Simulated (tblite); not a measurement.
**BGeH5S (SMILES B[S][GeH3]) at GFN1-xTB**

Aim: the vertical singlet–triplet gap of BGeH5S at GFN1-xTB, from 2 runs. 

Program for the calculation: tblite 0.8.0.

13 further runs of the same task are left out: 13 set aside as unsound or not needed.

**1. The system as given**

The species is BGeH5S (8 atoms), meant as a singlet with charge 0. As SMILES, `B[S][GeH3]`. The shape comes from GFN2-xTB, which is rough for such elements, and wasn't checked as a minimum.

Bond lengths: B1–S2 1.752 Å, S2–Ge3 2.223 Å, B1–H4 1.169 Å, B1–H5 1.167 Å, Ge3–H6 1.502 Å, Ge3–H7 1.499 Å, Ge3–H8 1.501 Å. Angles: B1–S2–Ge3 104.6°, S2–B1–H4 121.3°, S2–B1–H5 116.6°, S2–Ge3–H6 110.3°, S2–Ge3–H7 107.5°, S2–Ge3–H8 111.8°, H4–B1–H5 122.1°, H6–Ge3–H7 108.4°, H6–Ge3–H8 108.9°, H7–Ge3–H8 109.9°.

**2. Energy and forces at GFN1-xTB**

Input file job.py:

```python
# GFN1-xTB energy and gradient
import json
import numpy as np
from tblite.interface import Calculator
from tblite.interface import symbols_to_numbers

geometry = """
B     -0.851040     1.175820    -1.062550
S      0.793960     0.946770    -0.503680
Ge     0.699910    -0.855250     0.794180
H     -1.704310     0.436100    -0.760360
H     -1.043550     2.092280    -1.758550
H      0.587170    -0.452930     2.237220
H      1.982550    -1.608880     0.610740
H     -0.464700    -1.733900     0.442990
"""
lines = [l.split() for l in geometry.strip().splitlines()]
symbols = [l[0] for l in lines]
numbers = np.array(symbols_to_numbers(symbols))
positions = np.array([l[1:4] for l in lines], float) / 0.5291772

calculator = Calculator("GFN1-xTB", numbers, positions, charge=0, uhf=0)
calculator.set("verbosity", 0)
calculator.set("accuracy", 0.1)
calculator.add("spin-polarization", 1.0)
sp = calculator.singlepoint()

print(f"total energy: {sp.get('energy') * 627.5095:.8f} kcal/mol")
eps = np.atleast_2d(sp.get("orbital-energies")) * 27.211386
occ = np.atleast_2d(sp.get("orbital-occupations"))
filled = occ.sum(axis=0) if eps.shape[0] == 1 else occ[0]
homo = np.nonzero(filled > 0.5)[0].max()
print("  MO   occupation   energy/eV")
for i in range(max(0, homo - 4), min(eps.shape[1], homo + 5)):
    print(f"{i + 1:4d} {filled[i]:10.4f} {eps[0, i]:12.4f}")
mu = sp.get("dipole") * 2.541746
print(f"Dipole moment: {np.linalg.norm(mu):.4f} D, components " + " ".join(f"{c:.4f}" for c in mu))
q = sp.get("charges")
g = sp.get("gradient")
print("atom     charge      dE/dx        dE/dy        dE/dz   (Eh/bohr)")
for i, s in enumerate(symbols):
    print(f"{s:<2}{i + 1:<3} {q[i]:9.4f} {g[i, 0]:12.7f} {g[i, 1]:12.7f} {g[i, 2]:12.7f}")
print(f"gradient norm {np.linalg.norm(g):.6f} Eh/bohr")
out = {k: np.asarray(sp.get(k)).tolist() for k in ("energy", "gradient", "charges", "dipole", "orbital-energies", "orbital-occupations")}
out.update(symbols=symbols, positions=(positions * 0.529177210903).tolist())
json.dump(out, open("results.json", "w"))
```

On the command line:

```bash
$ python job.py
```

The program printed:

```text
total energy: -5953.44376661 kcal/mol
  MO   occupation   energy/eV
   5     1.0000     -13.2774
   6     1.0000     -13.1579
   7     1.0000     -12.7874
   8     1.0000     -12.4508
   9     1.0000     -12.0493
  10     0.0000      -7.5739
  11     0.0000      -5.9895
  12     0.0000      -5.7998
  13     0.0000      -5.1548
Dipole moment: 0.4057 D, components -0.3082 -0.2224 0.1421
atom     charge      dE/dx        dE/dy        dE/dz   (Eh/bohr)
B 1      0.2463   -0.0002161   -0.0017858    0.0014623
S 2     -0.1127   -0.0101884    0.0102182   -0.0100962
Ge3      0.1457   -0.0022858   -0.0025420    0.0004264
H 4     -0.0718    0.0103234    0.0043105   -0.0003522
H 5     -0.0725    0.0028890   -0.0050688    0.0042754
H 6     -0.0459   -0.0005778    0.0017993    0.0060710
H 7     -0.0450    0.0047654   -0.0027427   -0.0005820
H 8     -0.0441   -0.0047096   -0.0041886   -0.0012047
gradient norm 0.024843 Eh/bohr
```

It took 0.92 s on 1 thread of Intel Xeon at 2.50GHz (Skylake/Cascade Lake), shared host.

**3. The triplet at the same level**

Input file molecule.xyz:

```xyz
8

B     -0.851040     1.175820    -1.062550
S      0.793960     0.946770    -0.503680
Ge     0.699910    -0.855250     0.794180
H     -1.704310     0.436100    -0.760360
H     -1.043550     2.092280    -1.758550
H      0.587170    -0.452930     2.237220
H      1.982550    -1.608880     0.610740
H     -0.464700    -1.733900     0.442990
```

Input file calc.py:

```python
# GFN1-xTB energy and gradient with ASE
import json
import numpy as np
from ase.io import read
from tblite.ase import TBLite
from ase.units import Debye

system = read("molecule.xyz")
start = system.get_positions()

system.calc = TBLite(
    method="GFN1-xTB",
    multiplicity=3,
    accuracy=0.1,
    spin_polarization=1.0,
    verbosity=0,
)
print(f"Energy: {system.get_potential_energy():.6f} eV")
print(f"Dipole: {np.linalg.norm(system.get_dipole_moment()) / Debye:.4f} D")
for a, q in zip(system, system.get_charges()):
    print(f"{a.symbol}{a.index + 1} {q:+.4f}")
print("Forces (eV/angstrom):")
for a, F in zip(system, system.get_forces()):
    print(f"{a.symbol:<2} {F[0]:11.6f} {F[1]:11.6f} {F[2]:11.6f}")
json.dump(dict(energy=system.get_potential_energy(), forces=system.get_forces().tolist(), dipole=system.get_dipole_moment().tolist(), charges=system.get_charges().tolist(),
               symbols=system.get_chemical_symbols(), start=start.tolist(), final=system.positions.tolist()), open("results.json", "w"))
```

On the command line:

```bash
$ python calc.py
```

The program printed:

```text
Energy: -253.759786 eV
Dipole: 0.9108 D
B1 -0.0558
S2 -0.0664
Ge3 +0.1797
H4 +0.0592
H5 +0.0241
H6 -0.0456
H7 -0.0459
H8 -0.0494
Forces (eV/angstrom):
B    -0.480254    0.271514   -0.203692
S     1.587594   -0.876975    0.762591
Ge    0.182162   -0.095347    0.246667
H    -0.633577   -0.155348   -0.029321
H    -0.528382    0.274796   -0.269805
H    -0.120504    0.021448   -0.396848
H    -0.308236    0.283057   -0.064996
H     0.301197    0.276856   -0.044596
```

Wall time 2.4 s (1 thread of Intel Xeon at 2.50GHz (Skylake/Cascade Lake), shared host); peak memory 0.09 GiB.

**4. Outcome**

Level: GFN1-xTB.

```
                                        quantity        value
                           singlet: total energy  -9.48742 Eh
                          singlet: dipole moment       0.41 D
                            singlet: HOMO energy    -12.05 eV
                            singlet: LUMO energy     -7.57 eV
                          singlet: HOMO–LUMO gap      4.48 eV
               singlet: largest force on an atom   0.906 eV/Å
                           triplet: total energy  -9.32550 Eh
                          triplet: dipole moment       0.91 D
               triplet: largest force on an atom   1.968 eV/Å
vertical energy of the triplet above the singlet     4.406 eV
```

What this shows: At this shape the triplet lies 4.41 eV (102 kcal/mol) above the singlet. The largest force (singlet) is 0.91 eV/Å: the shape isn't a stationary point for this species at this level. Mulliken charges (singlet) run from -0.11 on S2 to +0.25 on B1.
